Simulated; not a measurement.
# Os3Br: a trial structure relaxed, part 2 of 2

Aim: relax Os3Br from this start, Na3As type (P6_3/mmc, No. 194), and see where it ends.

DFT PBE, scalar-relativistic, plane waves, PAW.

### Step 4. The relaxation


Contents of input.yaml:

```yaml
crystal:
  lattice:
    - [4.2125663094, 0.0, 0.0]
    - [-2.1062831547, 3.6481894391, 0.0]
    - [0.0, 0.0, 8.6008330727]
  atoms:
    - { symbol: Os, position: [0.0, 0.0, 0.25] }
    - { symbol: Os, position: [0.0, 0.0, 0.75] }
    - { symbol: Os, position: [0.3333333333, 0.6666666667, 0.5414218613] }
    - { symbol: Os, position: [0.6666666667, 0.3333333333, 0.0414218613] }
    - { symbol: Os, position: [0.3333333333, 0.6666666667, 0.9585781387] }
    - { symbol: Os, position: [0.6666666667, 0.3333333333, 0.4585781387] }
    - { symbol: Br, position: [0.3333333333, 0.6666666667, 0.25] }
    - { symbol: Br, position: [0.6666666667, 0.3333333333, 0.75] }
basis:
  ecutwfc: 420
kpoints:
  mp_grid: { grid: [12, 12, 6] }
hamiltonian:
  xc: pbe
scf:
  occupations: { method: gaussian, width: 0.1 }
output:
  forces: true
  stress: true
  eigenvalues: true
relax:
  adjacent_minimum: "off"
  f_tol: 0.01
  max_steps: 80
  cell: { stress_tol: 0.05 }
```

The run is started by

```bash
dft run input.yaml --threads 1 --pin off --max-ram 2560MiB --backend cpu --events-out ev --progress --plain --runs-dir out
```

The log of the run:

```text
Warning: RAYON_NUM_THREADS=1 ignored (pool sized by the plan → 1); use --threads N
Engine: dft, x86_64-unknown-linux-gnu
Pseudopotentials: kind: paw
Pseudopotential: Os, paw, valence charge 16, recommended cutoff 420 eV (normal), Os.paw
Pseudopotential: Br, paw, valence charge 7, recommended cutoff 420 eV (normal), Br.paw
Functional definition: PBE
  parameter kappa = 0.804
  parameter beta = 0.06672455060314922
  exchange = pbe_x(kappa = kappa, mu = beta*pi^2/3)
  correlation = pbe_c(beta = beta)
Crystal: 8 atoms, lattice volume = 132.180 Å³
Basis set: ecut = 420 eV, 2543 PW (Γ), exchange–correlation on 60×60×120 points (8 copies of the dense FFT grid, shifted against one another)
Bands: 66, of which v1, the nominal top of the filled ones, is band 55 counted from 1 (54 counted from 0)
Symmetry: 24 space group operations
Space group: P63/mmc (ITA 194), of the structure as read, at distance tolerance 5.1e-5 Å
k-points: 76 of 864
Non-local potential: Os, projectors of the file, l = 0: 3, l = 1: 2, l = 2: 2, l = 3: 1
Non-local potential: Br, projectors of the file, l = 0: 2, l = 1: 2, l = 2: 2
PAW form: soft (Blöchl's): semilocal exchange-correlation on the pseudo side does not see the compensation charge
PAW one-centre angular grid: Os, 590 points (default); XC on 64 Gauss nodes
PAW one-centre angular grid: Br, 110 points (default); XC on 64 Gauss nodes
Initial density: superposition of atomic densities (neutral atoms: chi_scale 0, normalization atom), corrected by the library's trained network
Initial wavefunctions: pseudopotential atomic-orbital guess
Functional: x = pbe(κ = 0.804, μ = 0.2195149727645171), c = pbe(β = 0.06672455060314922)
SCF iter   1: F=—  HF=-73859.767199 eV  |F-HF|=—  |Δ(HF+E_count)|=         —  Δρ=2.15e-2  dr2=1.04e0  ethr=1.77e-3  ⟨swp⟩=6.4  Hψ=17928  notcnv=0
preconditioner: auto → Kerker (q_TF=auto, 2.646 Å⁻¹)  [metal: Δε(μ)=0.008 eV  Ē_g=6.453 eV  σ=0.100 eV  W_gap=0.05  n_scr=36 (ndim 8)  ℏωp=25.4 eV  f_vac=0.000  D(μ)=7.09/eV (n_scr^D=68)]
SCF iter   2: F=—  HF=-73859.692927 eV  |F-HF|=—  |Δ(HF+E_count)|=   7.43e-2  Δρ=1.09e-2  dr2=2.71e-1  ethr=9.50e-4  ⟨swp⟩=1.2  Hψ=5855  notcnv=0
SCF iter   3: F=—  HF=-73859.664310 eV  |F-HF|=—  |Δ(HF+E_count)|=   2.86e-2  Δρ=1.53e-3  dr2=3.92e-3  ethr=2.47e-4  ⟨swp⟩=2.0  Hψ=6085  notcnv=0
SCF iter   4: F=—  HF=-73859.663211 eV  |F-HF|=—  |Δ(HF+E_count)|=   1.10e-3  Δρ=4.13e-4  dr2=4.56e-4  ethr=3.57e-6  ⟨swp⟩=2.0  Hψ=7237  notcnv=0
SCF iter   5: F=—  HF=-73859.663134 eV  |F-HF|=—  |Δ(HF+E_count)|=   7.72e-5  Δρ=1.77e-4  dr2=8.29e-5  ethr=4.15e-7  ⟨swp⟩=2.3  Hψ=6943  notcnv=0
SCF iter   6: F=—  HF=-73859.663148 eV  |F-HF|=—  |Δ(HF+E_count)|=   1.38e-5  Δρ=4.05e-5  dr2=3.99e-6  ethr=7.54e-8  ⟨swp⟩=2.0  Hψ=6780  notcnv=0  defer=12
SCF iter   7: F=—  HF=-73859.663148 eV  |F-HF|=—  |Δ(HF+E_count)|=   1.43e-7  Δρ=9.21e-6  dr2=1.19e-7  ethr=3.63e-9  ⟨swp⟩=2.1  Hψ=6468  notcnv=0  defer=17
SCF iter   8: F=-73859.663148 eV  HF=-73859.663148 eV  |F-HF|=1.16e-10  |Δ(HF+E_count)|=  2.04e-10  Δρ=1.52e-6  dr2=2.64e-9  ethr=9.09e-11  ⟨swp⟩=10.1  Hψ=18818  notcnv=0
SCF 1 converged in 8 iterations: F = -73859.663148 eV  dr2 = 2.64e-9
relax step   1: F+E_penalty+E_count = -73859.66314814 eV  Δ(F+E_penalty+E_count) = +0.000e0 eV  max|allowed force component| = 2.498e-2 eV/Å  Δτ_max = 0.0000 Å  P = +0.191 GPa  Ω = 132.180 Å³  (8 SCF iters, dr2 threshold 1.00e-7 eV, accepted)
Crystal: 8 atoms, lattice volume = 132.840 Å³
Basis set: ecut = 420 eV, 2591 PW (Γ), exchange–correlation on 60×60×120 points (8 copies of the dense FFT grid, shifted against one another)
Initial density: handed on by an earlier stage of this run
Initial wavefunctions: those handed on with the density
iter 1 solved again at ethr=9.81e-7 eV; its pass at ethr=3.10e-3 eV (dr2=1.08e-3 eV) is discarded
SCF iter   1: F=—  HF=-73859.662286 eV  |F-HF|=—  |Δ(HF+E_count)|=         —  Δρ=7.32e-4  dr2=8.50e-4  ethr=9.81e-7  ⟨swp⟩=3.0  Hψ=22583  notcnv=0
preconditioner: auto → Kerker (q_TF=auto, 2.644 Å⁻¹)  [metal: Δε(μ)=0.023 eV  Ē_g=6.419 eV  σ=0.100 eV  W_gap=0.13  n_scr=36 (ndim 8)  ℏωp=25.4 eV  f_vac=0.000  D(μ)=7.47/eV (n_scr^D=68)]
SCF iter   2: F=—  HF=-73859.662152 eV  |F-HF|=—  |Δ(HF+E_count)|=   1.35e-4  Δρ=4.14e-4  dr2=3.32e-4  ethr=7.72e-7  ⟨swp⟩=1.0  Hψ=5016  notcnv=0
SCF iter   3: F=—  HF=-73859.662092 eV  |F-HF|=—  |Δ(HF+E_count)|=   5.98e-5  Δρ=7.30e-5  dr2=6.23e-6  ethr=3.02e-7  ⟨swp⟩=2.1  Hψ=7200  notcnv=0
SCF iter   4: F=—  HF=-73859.662091 eV  |F-HF|=—  |Δ(HF+E_count)|=   1.42e-6  Δρ=1.57e-5  dr2=5.61e-7  ethr=5.66e-9  ⟨swp⟩=2.0  Hψ=7276  notcnv=0
iter 5 did not close the SCF: its close was put off for the readings that it lacked (scf_convergence_deferred on its scf_iter line)
SCF iter   5: F=-73859.662090 eV  HF=-73859.662090 eV  |F-HF|=1.20e-8  |Δ(HF+E_count)|=   1.12e-7  Δρ=4.71e-6  dr2=3.24e-8  ethr=5.10e-10  ⟨swp⟩=2.0  Hψ=7251  notcnv=0
SCF iter   6: F=-73859.662090 eV  HF=-73859.662090 eV  |F-HF|=1.16e-10  |Δ(HF+E_count)|=   1.60e-9  Δρ=1.20e-6  dr2=2.28e-9  ethr=2.94e-11  ⟨swp⟩=2.5  Hψ=14157  notcnv=0
SCF 2 converged in 6 iterations: F = -73859.662090 eV  dr2 = 2.28e-9
relax step   2: F+E_penalty+E_count = -73859.66209046 eV  Δ(F+E_penalty+E_count) = +1.058e-3 eV  max|allowed force component| = 7.142e-2 eV/Å  Δτ_max = 0.0075 Å  P = -0.417 GPa  Ω = 132.840 Å³  energy of the carried Pulay correction = -2.202e-4 eV  (6 SCF iters, dr2 threshold 3.72e-7 eV, rejected (line search))
Crystal: 8 atoms, lattice volume = 132.412 Å³
iter 1 solved again at ethr=3.91e-7 eV; its pass at ethr=3.10e-3 eV (dr2=4.30e-4 eV) is discarded
SCF iter   1: F=—  HF=-73859.663545 eV  |F-HF|=—  |Δ(HF+E_count)|=         —  Δρ=4.68e-4  dr2=3.51e-4  ethr=3.91e-7  ⟨swp⟩=3.0  Hψ=22083  notcnv=0
preconditioner: auto → Kerker (q_TF=auto, 2.645 Å⁻¹)  [metal: Δε(μ)=0.015 eV  Ē_g=6.430 eV  σ=0.100 eV  W_gap=0.08  n_scr=36 (ndim 8)  ℏωp=25.4 eV  f_vac=0.000  D(μ)=7.24/eV (n_scr^D=68)]
SCF iter   2: F=—  HF=-73859.663487 eV  |F-HF|=—  |Δ(HF+E_count)|=   5.82e-5  Δρ=2.66e-4  dr2=1.38e-4  ethr=3.19e-7  ⟨swp⟩=1.0  Hψ=5017  notcnv=0
SCF iter   3: F=—  HF=-73859.663455 eV  |F-HF|=—  |Δ(HF+E_count)|=   3.18e-5  Δρ=4.64e-5  dr2=2.38e-6  ethr=1.26e-7  ⟨swp⟩=2.1  Hψ=7222  notcnv=0
SCF iter   4: F=—  HF=-73859.663476 eV  |F-HF|=—  |Δ(HF+E_count)|=   2.15e-5  Δρ=9.90e-6  dr2=2.15e-7  ethr=2.17e-9  ⟨swp⟩=2.0  Hψ=7296  notcnv=0
SCF iter   5: F=—  HF=-73859.663476 eV  |F-HF|=—  |Δ(HF+E_count)|=   4.37e-8  Δρ=2.91e-6  dr2=1.23e-8  ethr=1.96e-10  ⟨swp⟩=2.0  Hψ=7248  notcnv=0
SCF iter   6: F=—  HF=-73859.663476 eV  |F-HF|=—  |Δ(HF+E_count)|=  6.84e-10  Δρ=7.44e-7  dr2=8.59e-10  ethr=1.12e-11  ⟨swp⟩=2.4  Hψ=7306  notcnv=0
SCF iter   7: F=—  HF=-73859.663476 eV  |F-HF|=—  |Δ(HF+E_count)|=  7.28e-11  Δρ=2.03e-7  dr2=8.17e-11  ethr=1.00e-12  ⟨swp⟩=5.1  Hψ=18287  notcnv=0
SCF iter   8: F=-73859.663476 eV  HF=-73859.663476 eV  |F-HF|=1.46e-11  |Δ(HF+E_count)|=  4.37e-11  Δρ=4.77e-8  dr2=4.36e-12  ethr=1.00e-12  ⟨swp⟩=4.0  Hψ=14562  notcnv=0
SCF 3 converged in 8 iterations: F = -73859.663476 eV  dr2 = 4.36e-12
relax step   3: F+E_penalty+E_count = -73859.66347621 eV  Δ(F+E_penalty+E_count) = -3.281e-4 eV  max|allowed force component| = 8.489e-3 eV/Å  Δτ_max = 0.0026 Å  P = -0.012 GPa  Ω = 132.412 Å³  energy of the carried Pulay correction = -7.772e-5 eV  (8 SCF iters, accepted)
[... 12 lines left out ...]
relax step   4: F+E_penalty+E_count = -73859.66346271 eV  Δ(F+E_penalty+E_count) = +1.350e-5 eV  max|allowed force component| = 5.470e-3 eV/Å  Δτ_max = 0.0005 Å  P = -0.098 GPa  Ω = 132.457 Å³  energy of the carried Pulay correction = -9.269e-5 eV  (6 SCF iters, dr2 threshold 1.73e-8 eV, accepted)
[... 13 lines left out ...]
relax step   5: F+E_penalty+E_count = -73859.66349915 eV  Δ(F+E_penalty+E_count) = -3.644e-5 eV  max|allowed force component| = 7.735e-4 eV/Å  Δτ_max = 0.0003 Å  P = -0.025 GPa  Ω = 132.426 Å³  energy of the carried Pulay correction = -8.224e-5 eV  (6 SCF iters, dr2 threshold 4.64e-8 eV, accepted)
Initial wavefunctions: pseudopotential atomic-orbital guess (no wavefunctions were taken with the density)
iter 1 solved again at ethr=4.95e-7 eV; its pass at ethr=3.10e-3 eV (dr2=5.44e-4 eV) is discarded
SCF iter   1: F=—  HF=-73859.663555 eV  |F-HF|=—  |Δ(HF+E_count)|=         —  Δρ=5.33e-6  dr2=1.02e-8  ethr=4.95e-7  ⟨swp⟩=4.0  Hψ=32431  notcnv=0
eigensolver tolerance schedule: the retry pair's looser diagonalisation over-reported the residual by 53315.77 of it (diagonalisation noise at an unbounded share of the residual, at the tolerance the schedule requests for it); recorded, not acted on — ethr = c·dr2/N_el stays at c = 1.0e-1
SCF iter   2: F=—  HF=-73859.663577 eV  |F-HF|=—  |Δ(HF+E_count)|=   2.17e-5  Δρ=3.03e-6  dr2=2.60e-9  ethr=9.28e-12  ⟨swp⟩=4.3  Hψ=15113  notcnv=0
SCF iter   3: F=—  HF=-73859.663577 eV  |F-HF|=—  |Δ(HF+E_count)|=  4.51e-10  Δρ=1.43e-6  dr2=5.75e-10  ethr=2.36e-12  ⟨swp⟩=1.5  Hψ=5115  notcnv=0
iter 4 did not close the SCF: its close was put off for the readings that it lacked (scf_convergence_deferred on its scf_iter line)
SCF iter   4: F=-73859.663577 eV  HF=-73859.663577 eV  |F-HF|=0.00e0  |Δ(HF+E_count)|=  1.46e-10  Δρ=6.99e-8  dr2=5.67e-12  ethr=1.00e-12  ⟨swp⟩=1.7  Hψ=5153  notcnv=0
iter 5 did not close the SCF: its close was put off for the readings that it lacked (scf_convergence_deferred on its scf_iter line)
SCF iter   5: F=-73859.663577 eV  HF=-73859.663577 eV  |F-HF|=1.46e-11  |Δ(HF+E_count)|=  1.46e-11  Δρ=2.41e-8  dr2=9.85e-13  ethr=1.00e-12  ⟨swp⟩=1.1  Hψ=5032  notcnv=0
iter 6 did not close the SCF: its close was put off for the readings that it lacked (scf_convergence_deferred on its scf_iter line)
SCF iter   6: F=-73859.663577 eV  HF=-73859.663577 eV  |F-HF|=0.00e0  |Δ(HF+E_count)|=  2.91e-11  Δρ=9.40e-9  dr2=1.24e-13  ethr=1.00e-12  ⟨swp⟩=1.3  Hψ=5047  notcnv=0
iter 7 did not close the SCF: its close was put off for the readings that it lacked (scf_convergence_deferred on its scf_iter line)
SCF iter   7: F=-73859.663577 eV  HF=-73859.663577 eV  |F-HF|=1.46e-11  |Δ(HF+E_count)|=    0.00e0  Δρ=2.74e-9  dr2=8.47e-15  ethr=1.00e-12  ⟨swp⟩=1.2  Hψ=5033  notcnv=0
SCF iter   8: F=-73859.663577 eV  HF=-73859.663577 eV  |F-HF|=0.00e0  |Δ(HF+E_count)|=  2.91e-11  Δρ=2.34e-10  dr2=8.53e-17  ethr=1.00e-12  ⟨swp⟩=2.1  Hψ=12038  notcnv=0
SCF 6 converged in 8 iterations: F = -73859.663577 eV  dr2 = 8.53e-17
relax step   6: F+E_penalty+E_count = -73859.66357680 eV  Δ(F+E_penalty+E_count) = -7.765e-5 eV  max|allowed force component| = 7.665e-4 eV/Å  Δτ_max = 0.0000 Å  P = -0.026 GPa  Ω = 132.426 Å³  stress off target by 4.07e-2 GPa  SCF on the basis re-selected at this cell (its energy is not comparable with the rows above)  (8 SCF iters)
basis re-selected at this cell: Δ(F+E_penalty+E_count) = -7.765e-5 eV, ΔP = -0.001 GPa vs the last step (what re-selecting the basis moved, of the pressure what is left beyond the Pulay correction that the steps carried, after the strain that the cell walked since its last selection, with what the two solves' SCF thresholds leave and, on support functions, any second-order correction that the steps lacked; it is no measure of the basis error at this ecutwfc). This SCF's stress stands 4.07e-2 GPa from its target on what of the cell is left free (relax.cell.stress_tol is 5.00e-2 GPa) and its largest allowed force component is 7.67e-4 eV/Å (relax.f_tol is 1.00e-2 eV/Å): within both
SCF converged after 8 iterations
Free energy (F): -73859.663577 eV
Harris-Foulkes:  -73859.663577 eV  (|F-HF|=0.00e0)
Internal energy: -73859.627341 eV  (E = F + TS)
E sigma→0 (E₀):  -73859.645459 eV
Entropy (-TS):   -0.036236 eV (-4.530 meV/atom)
Fermi energy:    19.325824 eV
--- Per-component energies (eV) ---
  E_band       = -842.361402
  E_kinetic    = 3652.391421
  E_local      = -6981.194425  (includes V_loc(G=0)·N_el)
  E_nonlocal   = 129.835082
  E_hartree    = 2772.645640
  E_xc         = -2123.437934
  E_vxc        = -1904.725040  (∫ρ·V_xc dr)
  E_paw        = -58567.374473  (= ΣΔE_a)
  E_vpaw       = -1283.959315  (= ΣTr[D̂ρ^β])
  E_aug_tail   = -0.000407  (compensation charges beyond the density's cutoff)
  E_ewald      = -12742.492246
  E_smearing   = -0.036236  (= −TS)
  E_closure    = -0.000000  (closes the sum)
  Σ components = -73859.663577   (vs F -73859.663577, Δ=0.00e0)
--- Forces (eV/Å), atoms counted from 1 ---
  atom   1  Os     0.00000000     0.00000000    -0.00000000
  atom   2  Os     0.00000000    -0.00000000     0.00000000
  atom   3  Os     0.00000000     0.00000000     0.00076650
  atom   4  Os     0.00000000    -0.00000000     0.00076650
  atom   5  Os    -0.00000000     0.00000000    -0.00076650
  atom   6  Os    -0.00000000    -0.00000000    -0.00076650
  atom   7  Br    -0.00000000     0.00000000    -0.00000000
  atom   8  Br    -0.00000000    -0.00000000     0.00000000
  max |Σ_I F_I| component: 1.62e-16 eV/Å
--- Stress (GPa, compression-positive) ---
       -0.040700       0.000000      -0.000000
        0.000000      -0.040700       0.000000
       -0.000000       0.000000       0.003405
  P = ⅓ Tr σ = -0.0260 GPa (-0.260 kbar)
--- Band table (eV; the first three rows and the last of 76) ---
  k-point 0: bands = ["-66.7955", "-66.7947", "-66.6953", "-66.6922", "-66.6782", "-66.6758", "-26.5305", "-26.5305", "-26.5233", "-26.5233", "-26.2813", "-26.2813", "-26.2672", "-26.2672", "-26.2372", "-26.2282", "-26.1852", "-26.1814", "-25.9845", "-25.9669", "-25.8866", "-25.8866", "-25.8794", "-25.8794", "0.0848", "0.3313", "9.9571", "10.7974", "10.7974", "11.2805", "11.2805", "11.3828", "12.7611", "14.8887", "14.8887", "15.0351", "15.1899", "15.1899", "15.3116", "15.7721", "15.7721", "16.5398", "16.5398", "16.8889", "16.8889", "17.0179", "17.7032", "18.0465", "18.0465", "18.3183", "18.3183", "18.5935", "19.4131", "19.4131", "20.0906", "20.2081", "20.2081", "20.2703", "20.3488", "20.3488", "21.2977", "21.2977", "21.3881", "21.3881", "21.8000", "22.6911"]
  k-point 1: bands = ["-66.7955", "-66.7948", "-66.6951", "-66.6924", "-66.6780", "-66.6760", "-26.5300", "-26.5300", "-26.5239", "-26.5239", "-26.2803", "-26.2803", "-26.2681", "-26.2681", "-26.2367", "-26.2289", "-26.1849", "-26.1816", "-25.9833", "-25.9680", "-25.8861", "-25.8861", "-25.8798", "-25.8798", "0.1009", "0.3143", "10.0136", "10.8252", "10.8252", "11.1879", "11.2424", "11.2424", "12.9790", "14.7957", "14.9201", "14.9201", "15.1765", "15.1765", "15.5556", "15.8132", "15.8132", "16.4785", "16.4785", "16.9376", "16.9376", "17.0547", "17.7889", "17.8418", "17.8418", "18.4628", "18.5327", "18.5327", "19.3839", "19.3839", "19.9117", "19.9939", "20.2018", "20.2018", "20.3194", "20.3194", "21.3061", "21.3061", "21.3850", "21.3850", "22.2104", "22.6489"]
  k-point 2: bands = ["-66.7953", "-66.7949", "-66.6946", "-66.6930", "-66.6775", "-66.6763", "-26.5287", "-26.5287", "-26.5252", "-26.5252", "-26.2777", "-26.2777", "-26.2707", "-26.2707", "-26.2352", "-26.2307", "-26.1842", "-26.1823", "-25.9800", "-25.9712", "-25.8848", "-25.8848", "-25.8811", "-25.8811", "0.1451", "0.2683", "10.1822", "10.8140", "10.9040", "10.9040", "11.1434", "11.1434", "13.4265", "14.3892", "14.9943", "14.9943", "15.1371", "15.1371", "15.9343", "15.9343", "16.0087", "16.3191", "16.3191", "17.0000", "17.0783", "17.0783", "17.5584", "17.5584", "17.9604", "18.1810", "18.8328", "18.8328", "19.2847", "19.2847", "19.5640", "19.7506", "20.1934", "20.1934", "20.2560", "20.2560", "21.3274", "21.3274", "21.3738", "21.3738", "22.5675", "22.5913"]
  k-point 75: bands = ["-66.7368", "-66.7368", "-66.7366", "-66.7366", "-66.6928", "-66.6928", "-26.6122", "-26.6122", "-26.4030", "-26.4030", "-26.3909", "-26.3909", "-26.2748", "-26.2748", "-26.2531", "-26.2531", "-26.0284", "-26.0284", "-26.0250", "-26.0250", "-25.9927", "-25.9927", "-25.7938", "-25.7938", "0.6036", "0.6036", "10.4447", "10.4447", "10.5851", "10.5851", "11.5800", "11.5800", "14.3717", "14.3717", "14.3869", "14.3869", "15.3934", "15.3934", "16.0174", "16.0174", "16.5562", "16.5562", "16.8556", "16.8556", "17.1893", "17.1893", "17.2841", "17.2841", "17.6172", "17.6172", "18.4399", "18.4399", "18.6112", "18.6112", "19.0155", "19.0155", "19.2968", "19.2968", "20.6316", "20.6316", "21.4078", "21.4078", "21.4745", "21.4745", "22.4622", "22.4622"]
--- Relaxed structure (5 steps of the walk, 4 accepted, 1 SCFs on fresh bases) ---
  F+E_penalty+E_count = -73859.66357680 eV   max|allowed force component| = 7.665e-4 eV/Å   (the final SCF, on the basis selected at the relaxed cell)
  cell:  # Å, volume = 132.4260 Å³
    - [4.212328659424781, 0.0, -3.185388059897203e-34]
    - [-2.1061643297123904, 3.647983628151109, -3.0050176046890734e-34]
    - [-6.5036343555444926e-34, -1.0839390592574154e-33, 8.617832542474211]
  atoms:
    - { symbol: Os, position: [1.5584369658602898e-33, 2.5977763562592217e-33, 0.25] }
    - { symbol: Os, position: [-1.4116877986123281e-33, -2.610974203962486e-33, 0.75] }
    - { symbol: Os, position: [0.3333333333333333, 0.6666666666666666, 0.5411457126934681] }
    - { symbol: Os, position: [0.6666666666666666, 0.3333333333333333, 0.04114571269346807] }
    - { symbol: Os, position: [0.3333333333333333, 0.6666666666666666, 0.958854287306532] }
    - { symbol: Os, position: [0.6666666666666666, 0.3333333333333333, 0.45885428730653194] }
    - { symbol: Br, position: [0.3333333333333333, 0.6666666666666666, 0.25] }
    - { symbol: Br, position: [0.6666666666666666, 0.3333333333333333, 0.75] }
```

Wall time 2.1 min (1 thread of Intel Xeon 6975P-C (Granite Rapids), shared host); peak memory 0.76 GiB.

Relaxation path:

| step | E - E(step 1) (eV/cell) | largest force component (eV/Å) | pressure (GPa) | volume (Å³) |
| --- | --- | --- | --- | --- |
| 1 | 0.0000 | 0.0250 | 0.19 | 132.18 |
| 2 | 0.0011 | 0.0714 | -0.42 | 132.84 |
| 3 | -0.0003 | 0.0085 | -0.01 | 132.41 |
| 4 | -0.0003 | 0.0055 | -0.10 | 132.46 |
| 5 | -0.0004 | 0.0008 | -0.03 | 132.43 |
| 6 | -0.0004 | 0.0008 | -0.03 | 132.43 |

Step 1 is the start. Step 6 repeats the geometry before it on a plane-wave basis chosen anew for that cell, so its energy need not be comparable with the rows above. Step 2 was tried and not accepted.

|  | before | after | change |
| --- | --- | --- | --- |
| a (Å) | 4.213 | 4.212 | 0.0 % |
| b (Å) | 4.213 | 4.212 | 0.0 % |
| c (Å) | 8.601 | 8.618 | +0.2 % |
| volume (Å³/atom) | 16.52 | 16.55 | +0.2 % |
| shortest distance (Å) | 2.432 | 2.432 | 0.0 % |
| space group (0.01 Å) | P6_3/mmc | P6_3/mmc | same |

The run keeps the 24 symmetry operations of the start, so it could not have lowered the symmetry.

### Step 5. Results

What follows sums up all 2 parts. Changes of volume or cell count from the first structure of part 1.

Formation energies count from the elements, computed with the same settings in runs not shown here.

```
                          quantity                                                                       value
                              cell  a = 4.212 Å, b = 4.212 Å, c = 8.618 Å, α = 90.00°, β = 90.00°, γ = 120.00°
                       space group                                                          P6_3/mmc (No. 194)
                            volume                                                               16.55 Å³/atom
                   gap on the mesh                                                                none (metal)
formation energy from the elements                                                              +1.750 eV/atom
```

**Reading.** The space group stayed P6_3/mmc, and from the first guess the volume went from 20.13 to 16.55 Å³/atom. The formation energy of +1.75 eV/atom is positive, so the elements lie lower than this structure; another structure of the compound can lie lower. Spin-orbit coupling is left out for Os.
